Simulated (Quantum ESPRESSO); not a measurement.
# Be4Tl (R-3m) in Quantum ESPRESSO: projected density of states with PBE

Aim: the projected density of states of Be4Tl with PBE.

Program: Quantum ESPRESSO 7.5. These are calculated values, not measurements. Logs are shortened: lines on timing, memory, paths and dates and some standing lists are left out, and cuts for length are marked.

## (1) The crystal as given

The structure is trigonal, space group R-3m (No. 166). The conventional cell has a = 3.522 Å, b = 3.522 Å, c = 12.397 Å, α = 90.00°, β = 90.00°, γ = 120.00°. Be (site symmetry 2/m) has 2 Tl at 1.76 Å and 4 Be at 1.76 Å as nearest neighbours. Around Be (site symmetry -3m) lie 6 Be at 2.30 Å. Tl (site symmetry -3m) is surrounded by 6 Be at 1.76 Å.

The cell was built by a generator and needn't be a form met in nature.

## (2) Projected density of states, PBE

Contents of pw.in:

```
&CONTROL
  calculation = 'scf'
  prefix = 'pwscf'
  outdir = './tmp'
  pseudo_dir = './pseudo'
  tprnfor = .true.
  tstress = .true.
  disk_io = 'low'
/
&SYSTEM
  ibrav = 0
  nat = 5
  ntyp = 2
  ecutwfc = 45
  ecutrho = 360
  nbnd = 22
  input_dft = 'pbe'
  occupations = 'smearing'
  smearing = 'fd'
  degauss = 0.01469973
/
&ELECTRONS
  conv_thr = 1d-09
  electron_maxstep = 120
  mixing_beta = 0.5
  startingwfc = 'atomic'
/
ATOMIC_SPECIES
Be     9.0122 be_pbesol_v1.4.uspp.F.UPF
Tl   204.3800 tl_pbesol_v1.2.uspp.F.UPF
CELL_PARAMETERS angstrom
   1.7609010200    1.0166566800    4.1323993100
  -1.7609010200    1.0166566800    4.1323993100
   0.0000000000   -2.0333133600    4.1323993100
ATOMIC_POSITIONS angstrom
Be     0.0000000000    1.0166566800    4.1323993100
Be    -0.8804505100   -0.5083283400    4.1323993100
Be     0.8804505100   -0.5083283400    4.1323993100
Be     0.0000000000    0.0000000000    6.1985989650
Tl     0.0000000000    0.0000000000    0.0000000000
K_POINTS automatic
9 9 9 0 0 0
```

Contents of nscf.in:

```
&CONTROL
  calculation = 'nscf'
  prefix = 'pwscf'
  outdir = './tmp'
  pseudo_dir = './pseudo'
  disk_io = 'low'
/
&SYSTEM
  ibrav = 0
  nat = 5
  ntyp = 2
  ecutwfc = 45
  ecutrho = 360
  nbnd = 22
  input_dft = 'pbe'
  occupations = 'tetrahedra_opt'
/
&ELECTRONS
  conv_thr = 1d-08
  electron_maxstep = 120
  mixing_beta = 0.5
  startingwfc = 'atomic'
/
ATOMIC_SPECIES
Be     9.0122 be_pbesol_v1.4.uspp.F.UPF
Tl   204.3800 tl_pbesol_v1.2.uspp.F.UPF
CELL_PARAMETERS angstrom
   1.7609010200    1.0166566800    4.1323993100
  -1.7609010200    1.0166566800    4.1323993100
   0.0000000000   -2.0333133600    4.1323993100
ATOMIC_POSITIONS angstrom
Be     0.0000000000    1.0166566800    4.1323993100
Be    -0.8804505100   -0.5083283400    4.1323993100
Be     0.8804505100   -0.5083283400    4.1323993100
Be     0.0000000000    0.0000000000    6.1985989650
Tl     0.0000000000    0.0000000000    0.0000000000
K_POINTS automatic
14 14 14 0 0 0
```

Contents of projwfc.in:

```
&PROJWFC
  prefix = 'pwscf'
  outdir = './tmp'
  filpdos = 'p'
  Emin = -1
  Emax = 24
  DeltaE = 0.05
/
```

Potentials or basis: GBRV 1.5 PBEsol.

The run is started by

```sh
OMP_NUM_THREADS=1 pw.x -in pw.in > pw.out
OMP_NUM_THREADS=1 pw.x -in nscf.in > nscf.out
OMP_NUM_THREADS=1 projwfc.x -in projwfc.in > projwfc.out
```

pw.out:

```text
This program is part of the open-source Quantum ESPRESSO suite
     for quantum simulation of materials; please cite
         "P. Giannozzi et al., J. Phys.:Condens. Matter 21 395502 (2009);
         "P. Giannozzi et al., J. Phys.:Condens. Matter 29 465901 (2017);
         "P. Giannozzi et al., J. Chem. Phys. 152 154105 (2020);
     in publications or presentations arising from this work. More details at

     IMPORTANT: XC functional enforced from input :
     Exchange-correlation= PBE
                           (   1   4   3   4   0   0   0)
     Any further DFT definition will be discarded
     Please, verify this is what you really want

     Message from routine setup:
     using ibrav=0 with symmetry is DISCOURAGED, use correct ibrav instead

     G-vector sticks info
     --------------------
     sticks:   dense  smooth     PW     G-vecs:    dense   smooth      PW
     Sum        1541     773    251                34505    12261    2305

     Using Slab Decomposition

     bravais-lattice index     =            0
     lattice parameter (alat)  =       8.7032  a.u.
     unit-cell volume          =     299.5432 (a.u.)^3
     number of atoms/cell      =            5
     number of atomic types    =            2
     number of electrons       =        29.00
     number of Kohn-Sham states=           22
     kinetic-energy cutoff     =      45.0000  Ry
     charge density cutoff     =     360.0000  Ry
     scf convergence threshold =      1.0E-09
     mixing beta               =       0.5000
     number of iterations used =            8  plain     mixing
     Exchange-correlation= PBE
                           (   1   4   3   4   0   0   0)

     celldm(1)=   8.703227  celldm(2)=   0.000000  celldm(3)=   0.000000
     celldm(4)=   0.000000  celldm(5)=   0.000000  celldm(6)=   0.000000

     crystal axes: (cart. coord. in units of alat)
               a(1) = (   0.382343   0.220746   0.897265 )
               a(2) = (  -0.382343   0.220746   0.897265 )
               a(3) = (   0.000000  -0.441492   0.897265 )

     reciprocal axes: (cart. coord. in units 2 pi/alat)
               b(1) = (  1.307725  0.755016  0.371499 )
               b(2) = ( -1.307725  0.755016  0.371499 )
               b(3) = (  0.000000 -1.510031  0.371499 )

     PseudoPot. # 1 for Be read from file:
     be_pbesol_v1.4.uspp.F.UPF
     Pseudo is Ultrasoft, Zval =  4.0
     Generated by new atomic code, or converted to UPF format
     Using radial grid of  769 points,  6 beta functions with:
                l(1) =   0
                l(2) =   0
                l(3) =   0
                l(4) =   1
                l(5) =   1
                l(6) =   2
     Q(r) pseudized with 10 coefficients,  rinner =    1.000   1.000   1.000
                                                       1.000   1.000

     PseudoPot. # 2 for Tl read from file:
     tl_pbesol_v1.2.uspp.F.UPF
     Pseudo is Ultrasoft + core correction, Zval = 13.0
     Generated by new atomic code, or converted to UPF format
     Using radial grid of  899 points,  6 beta functions with:
                l(1) =   0
                l(2) =   0
                l(3) =   1
                l(4) =   1
                l(5) =   2
                l(6) =   2
     Q(r) pseudized with  6 coefficients,  rinner =    1.100   1.100   1.100
                                                       1.100   1.100

     atomic species   valence    mass     pseudopotential
     Be                4.00     9.01220     Be( 1.00)
     Tl               13.00   204.38000     Tl( 1.00)

     12 Sym. Ops., with inversion, found

   Cartesian axes

     site n.     atom                  positions (alat units)
         1        Be     tau(   1) = (   0.0000000   0.2207460   0.8972652  )
         2        Be     tau(   2) = (  -0.1911716  -0.1103730   0.8972652  )
         3        Be     tau(   3) = (   0.1911716  -0.1103730   0.8972652  )
         4        Be     tau(   4) = (   0.0000000   0.0000000   1.3458978  )
         5        Tl     tau(   5) = (   0.0000000   0.0000000   0.0000000  )

     number of k points=    85  Fermi-Dirac smearing, width (Ry)=  0.0147
                       cart. coord. in units 2pi/alat
        k(    1) = (   0.0000000   0.0000000   0.0000000), wk =   0.0027435
        k(    2) = (   0.0000000  -0.1677812   0.0412777), wk =   0.0164609
        k(    3) = (   0.0000000  -0.3355625   0.0825554), wk =   0.0164609
        k(    4) = (   0.0000000  -0.5033437   0.1238331), wk =   0.0164609
        k(    5) = (   0.0000000  -0.6711249   0.1651108), wk =   0.0164609
        k(    6) = (  -0.1453028  -0.0838906   0.0825554), wk =   0.0164609
[... 77 lines left out ...]
        k(   84) = (  -0.0000000   0.0000000   0.4953323), wk =   0.0054870
        k(   85) = (   0.0000000   1.3422499   0.1651108), wk =   0.0164609

     Dense  grid:    34505 G-vectors     FFT dimensions: (  54,  54,  54)

     Smooth grid:    12261 G-vectors     FFT dimensions: (  40,  40,  40)

     Check: negative core charge=   -0.000003

     Initial potential from superposition of free atoms

     starting charge      28.9950, renormalised to      29.0000

     negative rho (up, down):  4.568E-02 0.000E+00
     Starting wfcs are   29 atomic wfcs

     Self-consistent Calculation

     iteration #  1     ecut=    45.00 Ry     beta= 0.50
     Davidson diagonalization with overlap
     ethr =  1.00E-02,  avg # of iterations =  3.4

     negative rho (up, down):  4.588E-02 0.000E+00

     total energy              =    -255.99949662 Ry
     estimated scf accuracy    <       1.44622609 Ry

     iteration #  2     ecut=    45.00 Ry     beta= 0.50
     Davidson diagonalization with overlap
     ethr =  4.99E-03,  avg # of iterations =  2.1

     negative rho (up, down):  4.679E-02 0.000E+00

     total energy              =    -256.32208001 Ry
     estimated scf accuracy    <       0.09203109 Ry
[... 7 lines left out ...]
     total energy              =    -256.35248197 Ry
     estimated scf accuracy    <       0.00754350 Ry

     iteration #  4     ecut=    45.00 Ry     beta= 0.50
     Davidson diagonalization with overlap
     ethr =  2.60E-05,  avg # of iterations =  4.8

     negative rho (up, down):  4.814E-02 0.000E+00

     total energy              =    -256.35395765 Ry
     estimated scf accuracy    <       0.00047401 Ry

     iteration #  5     ecut=    45.00 Ry     beta= 0.50
     Davidson diagonalization with overlap
     c_bands:  1 eigenvalues not converged
     ethr =  1.63E-06,  avg # of iterations =  4.6

     negative rho (up, down):  4.818E-02 0.000E+00

     total energy              =    -256.35404708 Ry
     estimated scf accuracy    <       0.00004989 Ry

     iteration #  6     ecut=    45.00 Ry     beta= 0.50
     Davidson diagonalization with overlap
     ethr =  1.72E-07,  avg # of iterations =  3.0

     negative rho (up, down):  4.818E-02 0.000E+00

     total energy              =    -256.35405983 Ry
     estimated scf accuracy    <       0.00002003 Ry

     iteration #  7     ecut=    45.00 Ry     beta= 0.50
     Davidson diagonalization with overlap
     ethr =  6.91E-08,  avg # of iterations =  2.0
[... 15 lines left out ...]
     iteration #  9     ecut=    45.00 Ry     beta= 0.50
     Davidson diagonalization with overlap
     ethr =  5.00E-10,  avg # of iterations =  2.0

     negative rho (up, down):  4.817E-02 0.000E+00

     total energy              =    -256.35406387 Ry
     estimated scf accuracy    <          4.0E-09 Ry

     iteration # 10     ecut=    45.00 Ry     beta= 0.50
     Davidson diagonalization with overlap
     ethr =  1.37E-11,  avg # of iterations =  3.9

     negative rho (up, down):  4.817E-02 0.000E+00

     End of self-consistent calculation

          k = 0.0000 0.0000 0.0000 (  1517 PWs)   bands (ev):

   -87.5220 -85.6413 -85.4644 -85.4644  -2.1422  -2.1422  -1.7243  -0.6713
    -0.6713   1.1065   7.0348   8.9215  11.1748  11.1748  13.4556  16.9399
    16.9399  20.4249  22.9319  23.2580  23.2580  23.8193

          k = 0.0000-0.1678 0.0413 (  1522 PWs)   bands (ev):

   -87.5220 -85.6357 -85.4687 -85.4643  -2.2495  -2.2116  -1.7201  -0.7535
    -0.6898   1.2227   7.3128   9.1562  10.4721  11.2408  13.6898  16.3524
    16.8475  21.0421  21.5612  23.0231  23.5094  24.2246

          k = 0.0000-0.3356 0.0826 (  1525 PWs)   bands (ev):

   -87.5220 -85.6197 -85.4811 -85.4640  -2.5069  -2.3833  -1.7137  -0.9471
    -0.7361   1.5848   7.8256   8.7873  10.3347  11.4057  14.2285  15.1387
    16.6177  19.5969  20.8709  23.5519  24.1729  25.6516

          k = 0.0000-0.5033 0.1238 (  1522 PWs)   bands (ev):
[... 431 lines left out ...]
          k = 0.0000-0.0000 0.3715 (  1514 PWs)   bands (ev):

   -87.5219 -85.6414 -85.4644 -85.4644  -2.1459  -2.1459  -1.7241  -0.6645
    -0.6645   1.6703   5.4829   8.7635  11.1899  11.1899  16.1239  17.5533
    17.5533  19.4860  20.8558  20.8558  22.0864  24.6019

          k = 0.0000-0.1678 0.4128 (  1511 PWs)   bands (ev):

   -87.5219 -85.6357 -85.4687 -85.4643  -2.2530  -2.2154  -1.7225  -0.7513
    -0.6842   1.8665   5.5788   8.9713  10.4256  11.2743  16.7688  17.3331
    17.5438  18.9136  20.4124  21.1842  22.7851  23.9018

          k = 0.0000 1.1745 0.0826 (  1525 PWs)   bands (ev):

   -87.5220 -85.6198 -85.4811 -85.4640  -2.5095  -2.3860  -1.7203  -0.9606
    -0.7255   2.2488   6.2232   8.2928  10.2856  11.3247  16.4889  17.0643
    17.2573  18.3271  21.2376  21.7457  22.0715  24.2595

          k = 0.0000 1.0067 0.1238 (  1524 PWs)   bands (ev):

   -87.5220 -85.5969 -85.4999 -85.4636  -2.7782  -2.5729  -1.7209  -1.1704
    -0.7685   2.7875   6.6248   7.4067  11.2134  11.2993  14.6506  16.5737
    17.3846  19.4170  21.0499  21.8477  22.3211  23.9940

          k =-0.1453-0.0839 0.4541 (  1515 PWs)   bands (ev):

   -87.5219 -85.6357 -85.4687 -85.4643  -2.2537  -2.2153  -1.7228  -0.7589
    -0.6755   1.9470   5.4161   8.9725  10.5188  11.1547  16.8310  17.2609
    18.0265  19.3535  20.1953  20.2922  23.0176  24.3859

          k =-0.1453 1.2584 0.1238 (  1517 PWs)   bands (ev):

   -87.5219 -85.6249 -85.4768 -85.4642  -2.4277  -2.3417  -1.7213  -0.8997
    -0.7133   2.2055   5.8548   9.1593   9.3377  11.5771  16.3765  17.1234
    18.1452  18.7419  20.5543  20.8413  23.4783  24.1418

          k =-0.1453 1.0906 0.1651 (  1525 PWs)   bands (ev):

   -87.5220 -85.6054 -85.4921 -85.4644  -2.6762  -2.5296  -1.7220  -1.0890
    -0.7729   2.6326   6.7813   7.6743   9.3889  12.5070  15.1990  16.3750
    17.9151  19.5378  20.9734  21.1937  23.0746  24.0864

          k = 1.0171 0.5872-0.2064 (  1514 PWs)   bands (ev):

   -87.5219 -85.6197 -85.4811 -85.4640  -2.5098  -2.3858  -1.7211  -0.9685
    -0.7165   2.3353   6.0532   8.3339  10.3024  11.1943  15.6879  17.6105
    17.8666  19.1952  20.5536  20.9537  23.2578  24.1224

          k =-0.0000 0.0000 0.4953 (  1534 PWs)   bands (ev):

   -87.5220 -85.6414 -85.4644 -85.4644  -2.1471  -2.1471  -1.7243  -0.6625
    -0.6625   1.9075   5.0072   8.7539  11.1928  11.1928  17.4352  17.8836
    17.8836  18.6088  20.1773  20.1773  21.9246  24.6721

          k = 0.0000 1.3422 0.1651 (  1514 PWs)   bands (ev):

   -87.5219 -85.6357 -85.4687 -85.4643  -2.2539  -2.2158  -1.7232  -0.7548
    -0.6788   2.0368   5.2433   8.9659  10.4659  11.2135  17.3528  17.7988
    18.1131  18.3844  19.8064  20.4481  22.9225  24.2924

     the Fermi energy is    14.1666 ev

!    total energy              =    -256.35406388 Ry
     estimated scf accuracy    <          2.2E-10 Ry
     smearing contrib. (-TS)   =      -0.01083355 Ry
     internal energy E=F+TS    =    -256.34323033 Ry

     The total energy is F=E-TS. E is the sum of the following terms:
     one-electron contribution =    -110.89402234 Ry
     hartree contribution      =      57.91370581 Ry
     xc contribution           =     -84.17810562 Ry
     ewald contribution        =    -119.18480818 Ry

     convergence has been achieved in  10 iterations

     negative rho (up, down):  4.817E-02 0.000E+00

     Forces acting on atoms (cartesian axes, Ry/au):

     atom    1 type  1   force =     0.00000000   -0.00000000   -0.00000000
     atom    2 type  1   force =     0.00000000    0.00000000    0.00000000
     atom    3 type  1   force =     0.00000000    0.00000000   -0.00000000
     atom    4 type  1   force =     0.00000000    0.00000000    0.00000000
     atom    5 type  2   force =     0.00000000    0.00000000    0.00000000

     Total force =     0.000000     Total SCF correction =     0.000000

     Computing stress (Cartesian axis) and pressure

     negative rho (up, down):  4.817E-02 0.000E+00
          total   stress  (Ry/bohr**3)                   (kbar)     P=     1926.61
   0.02001289  -0.00000000   0.00000000         2944.00       -0.00        0.00
   0.00000000   0.02001289  -0.00000000            0.00     2944.00       -0.00
  -0.00000000  -0.00000000  -0.00073521           -0.00       -0.00     -108.15

=------------------------------------------------------------------------------=
   JOB DONE.
=------------------------------------------------------------------------------=
```

Wall time 2.7 min (1 thread of Intel Xeon 6975P-C (Granite Rapids), shared host); peak memory 0.2 GiB.

What came out:

- Free energy: -3487.8747 eV
- Pressure: 192.7 GPa
- Band gap on the k mesh: none (metal or under the smearing width)
- Loewdin charges: Be -0.51, +0.42; Tl +1.21 e

Stress tensor (GPa, compression positive):
```
294.40   0.00   0.00
  0.00 294.40   0.00
  0.00   0.00 -10.82
```

States per cell in windows of 1 eV (zero at the Fermi level; states under -8 eV left out):
```tsv
from (eV)	total	Be#4 p wfc3	Be#1 p wfc3	Be#2 p wfc3	Be#3 p wfc3	Tl#5 p wfc3	Be#4 s wfc2
-8.0	1.01	0.07	0.17	0.17	0.17	0.18	0.03
-7.0	0.93	0.09	0.17	0.17	0.17	0.15	0.03
-6.0	1.21	0.11	0.26	0.26	0.26	0.16	0.03
-5.0	1.11	0.13	0.23	0.23	0.23	0.16	0.02
-4.0	0.93	0.09	0.19	0.19	0.19	0.15	0.03
-3.0	1.22	0.10	0.27	0.27	0.27	0.18	0.06
-2.0	0.95	0.15	0.20	0.20	0.20	0.07	0.07
-1.0	1.00	0.20	0.18	0.18	0.18	0.08	0.13
0.0	1.07	0.29	0.14	0.14	0.14	0.07	0.20
1.0	1.35	0.52	0.15	0.15	0.15	0.09	0.19
2.0	1.54	0.84	0.15	0.15	0.15	0.07	0.09
3.0	1.16	0.63	0.10	0.10	0.10	0.05	0.10
4.0	0.77	0.20	0.07	0.07	0.07	0.13	0.15
5.0	1.08	0.22	0.10	0.10	0.10	0.26	0.15
6.0	1.51	0.24	0.17	0.17	0.17	0.32	0.13
7.0	1.29	0.20	0.15	0.15	0.15	0.20	0.08
```

Caveat: the potentials were made for another functional, which shifts forces and pressure; the pressure on the cell as given is tens of GPa.

## (3) For comparison

An earlier run on the cell as given: functional PBE; potentials or basis SSSP 1.3 efficiency PBE; cutoff 748 eV; density cutoff 5987 eV; k mesh 9 × 9 × 9; occupations fermi-dirac, width 0.05 eV; no spin polarisation.

- Pressure: 193.8 GPa
- Band gap on the k mesh: none (metal or under the smearing width)
